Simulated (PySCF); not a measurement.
# [F2V(mu-O)2VF2]2-: magnetic exchange, part 2 of 2

PySCF 2.14.0. Atoms count from 0. Earlier steps stand in the parts before.

### 6 Magnetic exchange: LC-wPBE/cc-pVDZ, X2C in n-hexane

What the job is given:

```
{"job": {"kind": "bs", "xc": "LC-wPBE", "basis": "cc-pVDZ", "grid": 1, "solvent": "n-hexane", "x2c": true}, "charge": -2, "high_spin_multiplicity": 5, "spin_sites": [[[0], 2], [[1], 2]]}
V     -1.243500     0.000000    -0.252400
V      1.254800     0.000000     0.188200
O      0.044500     1.205300    -0.252400
O      0.044500    -1.205300    -0.252400
F     -2.262800     0.000000     1.267500
F     -2.262800    -0.000000    -1.772200
F      2.732500    -0.000000    -0.891400
F      1.692900     0.000000     1.965000
```

Method: LC-wPBE/cc-pVDZ high-spin and broken-symmetry single points, scalar X2C, IEF-PCM n-hexane.

The program printed:

```text
high-spin state, multiplicity 5
final grid: 46680 points
cycle   1  E = -2440.5003290014  dE =  6.965e+00  |g| = 4.512e+00  |ddm| = 3.162e+01
cycle   2  E = -2414.3248012159  dE =  2.618e+01  |g| = 6.851e+00  |ddm| = 4.296e+02
cycle   3  E = -2443.4389021265  dE = -2.911e+01  |g| = 2.812e+00  |ddm| = 4.302e+02
cycle   4  E = -2435.2270890321  dE =  8.212e+00  |g| = 5.886e+00  |ddm| = 2.326e+01
cycle   5  E = -2446.5013598137  dE = -1.127e+01  |g| = 9.695e-01  |ddm| = 2.082e+01
cycle   6  E = -2446.7217215678  dE = -2.204e-01  |g| = 7.280e-01  |ddm| = 1.116e+01
cycle   7  E = -2446.9199953628  dE = -1.983e-01  |g| = 1.591e-01  |ddm| = 4.440e+00
cycle   8  E = -2446.9482956588  dE = -2.830e-02  |g| = 1.120e-01  |ddm| = 3.082e+00
cycle   9  E = -2446.9595006221  dE = -1.120e-02  |g| = 6.922e-02  |ddm| = 1.110e+00
cycle  10  E = -2446.9706095273  dE = -1.111e-02  |g| = 2.181e-02  |ddm| = 1.415e+00
[... 15 cycles left out ...]
cycle  26  E = -2446.9740919212  dE = -3.889e-06  |g| = 1.001e-03  |ddm| = 5.221e-03
cycle  27  E = -2446.9740910363  dE =  8.849e-07  |g| = 9.816e-04  |ddm| = 3.039e-03
cycle  28  E = -2446.9740907253  dE =  3.110e-07  |g| = 9.720e-04  |ddm| = 6.021e-04
cycle  29  E = -2446.9740910752  dE = -3.499e-07  |g| = 9.856e-04  |ddm| = 9.689e-04
cycle  30  E = -2446.9740893188  dE =  1.756e-06  |g| = 8.869e-04  |ddm| = 4.589e-03
cycle  31  E = -2446.9740871236  dE =  2.195e-06  |g| = 6.320e-04  |ddm| = 1.025e-02
cycle  32  E = -2446.9740906326  dE = -3.509e-06  |g| = 4.314e-04  |ddm| = 1.554e-02
cycle  33  E = -2446.9740911010  dE = -4.684e-07  |g| = 3.552e-04  |ddm| = 5.816e-03
cycle  34  E = -2446.9740915637  dE = -4.627e-07  |g| = 1.815e-04  |ddm| = 3.571e-03
cycle  35  E = -2446.9740919008  dE = -3.371e-07  |g| = 1.346e-04  |ddm| = 3.307e-03
SCF not converged, last energy = -2446.9740919008
restart with level shift 0.3
final grid: 46680 points
cycle   1  E = -2444.9092839884  dE =  2.556e+00  |g| = 2.293e+00  |ddm| = 2.854e+01
cycle   2  E = -2443.5988489729  dE =  1.310e+00  |g| = 2.806e+00  |ddm| = 2.514e+01
cycle   3  E = -2446.6237938851  dE = -3.025e+00  |g| = 8.089e-01  |ddm| = 2.115e+01
cycle   4  E = -2446.7871859417  dE = -1.634e-01  |g| = 5.126e-01  |ddm| = 8.348e+00
cycle   5  E = -2446.8754757817  dE = -8.829e-02  |g| = 1.889e-01  |ddm| = 2.277e+00
cycle   6  E = -2446.8969271135  dE = -2.145e-02  |g| = 6.491e-02  |ddm| = 8.512e-01
cycle   7  E = -2446.9047140067  dE = -7.787e-03  |g| = 4.955e-02  |ddm| = 4.617e-01
cycle   8  E = -2446.9098701878  dE = -5.156e-03  |g| = 5.147e-02  |ddm| = 1.664e-01
cycle   9  E = -2446.9164720391  dE = -6.602e-03  |g| = 4.066e-02  |ddm| = 2.168e-01
cycle  10  E = -2446.9259424019  dE = -9.470e-03  |g| = 3.189e-02  |ddm| = 3.256e-01
...
cycle  60  E = -2446.9360875038  dE = -4.952e-06  |g| = 2.822e-03  |ddm| = 8.186e-03
cycle  61  E = -2446.9361116801  dE = -2.418e-05  |g| = 2.938e-03  |ddm| = 1.279e-02
cycle  62  E = -2446.9361228311  dE = -1.115e-05  |g| = 3.225e-03  |ddm| = 7.076e-03
cycle  63  E = -2446.9361232007  dE = -3.697e-07  |g| = 3.483e-03  |ddm| = 7.655e-03
cycle  64  E = -2446.9361184415  dE =  4.759e-06  |g| = 3.532e-03  |ddm| = 8.232e-03
cycle  65  E = -2446.9361119840  dE =  6.458e-06  |g| = 3.485e-03  |ddm| = 1.035e-02
cycle  66  E = -2446.9361093037  dE =  2.680e-06  |g| = 3.496e-03  |ddm| = 5.904e-03
cycle  67  E = -2446.9361092721  dE =  3.164e-08  |g| = 3.681e-03  |ddm| = 4.496e-03
cycle  68  E = -2446.9361104022  dE = -1.130e-06  |g| = 3.714e-03  |ddm| = 4.707e-03
cycle  69  E = -2446.9361126454  dE = -2.243e-06  |g| = 3.754e-03  |ddm| = 2.003e-03
cycle  70  E = -2446.9361278829  dE = -1.524e-05  |g| = 3.623e-03  |ddm| = 1.933e-02
SCF not converged, last energy = -2446.9361278829

broken-symmetry state, M_S = 0, start: spins of the second site flipped
final grid: 46680 points
cycle   1  E = -2446.9059413515  dE = -1.136e-02  |g| = 3.868e-02  |ddm| = 6.068e-01
cycle   2  E = -2446.9123064971  dE = -6.365e-03  |g| = 4.581e-02  |ddm| = 2.626e-01
cycle   3  E = -2446.9159479882  dE = -3.641e-03  |g| = 3.901e-02  |ddm| = 1.928e-01
cycle   4  E = -2446.9153766512  dE =  5.713e-04  |g| = 3.840e-02  |ddm| = 1.594e-02
cycle   5  E = -2446.9094250562  dE =  5.952e-03  |g| = 4.505e-02  |ddm| = 2.827e-01
cycle   6  E = -2446.9048070868  dE =  4.618e-03  |g| = 1.387e-02  |ddm| = 4.958e-01
cycle   7  E = -2446.9049606465  dE = -1.536e-04  |g| = 7.732e-03  |ddm| = 9.123e-02
cycle   8  E = -2446.9051408307  dE = -1.802e-04  |g| = 6.425e-03  |ddm| = 5.896e-02
cycle   9  E = -2446.9053274125  dE = -1.866e-04  |g| = 5.051e-03  |ddm| = 4.700e-02
cycle  10  E = -2446.9055100781  dE = -1.827e-04  |g| = 4.468e-03  |ddm| = 5.950e-02
[... 15 cycles left out ...]
cycle  26  E = -2446.9050091185  dE = -7.274e-06  |g| = 4.803e-03  |ddm| = 1.288e-02
cycle  27  E = -2446.9049716016  dE =  3.752e-05  |g| = 3.382e-03  |ddm| = 2.649e-02
cycle  28  E = -2446.9050018828  dE = -3.028e-05  |g| = 4.500e-03  |ddm| = 2.600e-02
cycle  29  E = -2446.9049600437  dE =  4.184e-05  |g| = 3.491e-03  |ddm| = 2.590e-02
cycle  30  E = -2446.9049828550  dE = -2.281e-05  |g| = 4.814e-03  |ddm| = 1.514e-02
cycle  31  E = -2446.9047468719  dE =  2.360e-04  |g| = 3.935e-03  |ddm| = 1.019e-01
cycle  32  E = -2446.9044423675  dE =  3.045e-04  |g| = 8.335e-03  |ddm| = 1.427e-01
cycle  33  E = -2446.9044135448  dE =  2.882e-05  |g| = 2.810e-03  |ddm| = 6.220e-02
cycle  34  E = -2446.9041550107  dE =  2.585e-04  |g| = 7.447e-03  |ddm| = 1.753e-01
cycle  35  E = -2446.9041634824  dE = -8.472e-06  |g| = 2.665e-03  |ddm| = 5.684e-02
SCF not converged, last energy = -2446.9041634824
restart with level shift 0.3
final grid: 46680 points
cycle   1  E = -2446.9025170383  dE = -7.938e-03  |g| = 4.300e-02  |ddm| = 5.441e-01
cycle   2  E = -2446.9062615087  dE = -3.744e-03  |g| = 3.390e-02  |ddm| = 1.525e-01
cycle   3  E = -2446.9092569897  dE = -2.995e-03  |g| = 3.263e-02  |ddm| = 2.034e-01
cycle   4  E = -2446.9125123828  dE = -3.255e-03  |g| = 3.359e-02  |ddm| = 1.188e-01
cycle   5  E = -2446.9115714794  dE =  9.409e-04  |g| = 3.629e-02  |ddm| = 1.246e-01
cycle   6  E = -2446.9098634427  dE =  1.708e-03  |g| = 3.080e-02  |ddm| = 8.784e-02
cycle   7  E = -2446.9078353438  dE =  2.028e-03  |g| = 2.578e-02  |ddm| = 1.109e-01
cycle   8  E = -2446.9060203391  dE =  1.815e-03  |g| = 2.009e-02  |ddm| = 1.324e-01
cycle   9  E = -2446.9052759949  dE =  7.443e-04  |g| = 1.313e-02  |ddm| = 9.931e-02
cycle  10  E = -2446.9051555637  dE =  1.204e-04  |g| = 8.724e-03  |ddm| = 7.723e-02
...
cycle  60  E = -2446.9066562018  dE = -1.265e-05  |g| = 3.659e-03  |ddm| = 4.127e-03
cycle  61  E = -2446.9066587693  dE = -2.567e-06  |g| = 3.692e-03  |ddm| = 1.665e-03
cycle  62  E = -2446.9066606082  dE = -1.839e-06  |g| = 3.688e-03  |ddm| = 1.809e-03
cycle  63  E = -2446.9066541415  dE =  6.467e-06  |g| = 3.711e-03  |ddm| = 2.610e-03
cycle  64  E = -2446.9066416643  dE =  1.248e-05  |g| = 3.737e-03  |ddm| = 3.959e-03
cycle  65  E = -2446.9066732308  dE = -3.157e-05  |g| = 3.614e-03  |ddm| = 1.118e-02
cycle  66  E = -2446.9067074687  dE = -3.424e-05  |g| = 3.594e-03  |ddm| = 1.060e-02
cycle  67  E = -2446.9067311069  dE = -2.364e-05  |g| = 3.600e-03  |ddm| = 7.570e-03
cycle  68  E = -2446.9067948220  dE = -6.372e-05  |g| = 3.550e-03  |ddm| = 2.067e-02
cycle  69  E = -2446.9068355402  dE = -4.072e-05  |g| = 3.576e-03  |ddm| = 1.300e-02
cycle  70  E = -2446.9068125529  dE =  2.299e-05  |g| = 3.750e-03  |ddm| = 1.029e-02
SCF not converged, last energy = -2446.9068125529

<S^2> high spin = 6.1120, broken symmetry = 1.9792
E(HS) - E(BS) = -6433.97 cm-1
J_noodleman = 1608.49 cm-1
J_unprojected = 1072.33 cm-1
J_yamaguchi = 1556.81 cm-1
```

Wall time 5.8 min (1 thread of Arm Neoverse N1, shared host).

Diagnosis: the SCF of the high-spin and the broken-symmetry state did not converge, so J is no result here.

### 7 Spin gaps side by side

J for H = −2J S1·S2; the gap is low spin less high spin (projected; unprojected where the broken-symmetry state collapsed; or NEVPT2):

```tsv
step	level	geometry	J (cm⁻¹)	gap (kcal/mol)	time
2	B3LYP/def2-SVP in water	one	-111	-1.9	46 s
3	CASSCF and SC-NEVPT2/def2-SVP (4,4) in water	one	-96	-1.5	18 s
4	LC-wPBE/def2-SVP in water	one	-96	-1.6	38 s
```

CASSCF times leave out a start SCF that an earlier step had already made.

### 8 Results

What follows sums up all 2 parts.

| quantity | value |
| --- | --- |
| J (Yamaguchi) (step 2, B3LYP/def2-SVP in water) | -111 cm⁻¹ |
| low less high spin, projected (step 2, B3LYP/def2-SVP in water) | -1.9 kcal/mol |
| J | -111 (B3LYP/def2-SVP in water) to -96 cm⁻¹ (LC-wPBE/def2-SVP in water) |
| runs | 2 failed, 0 ended on unsound input |

The levels with a meaningful J put the low-spin state lower (antiferromagnetic coupling), from -111 to -96 cm⁻¹.
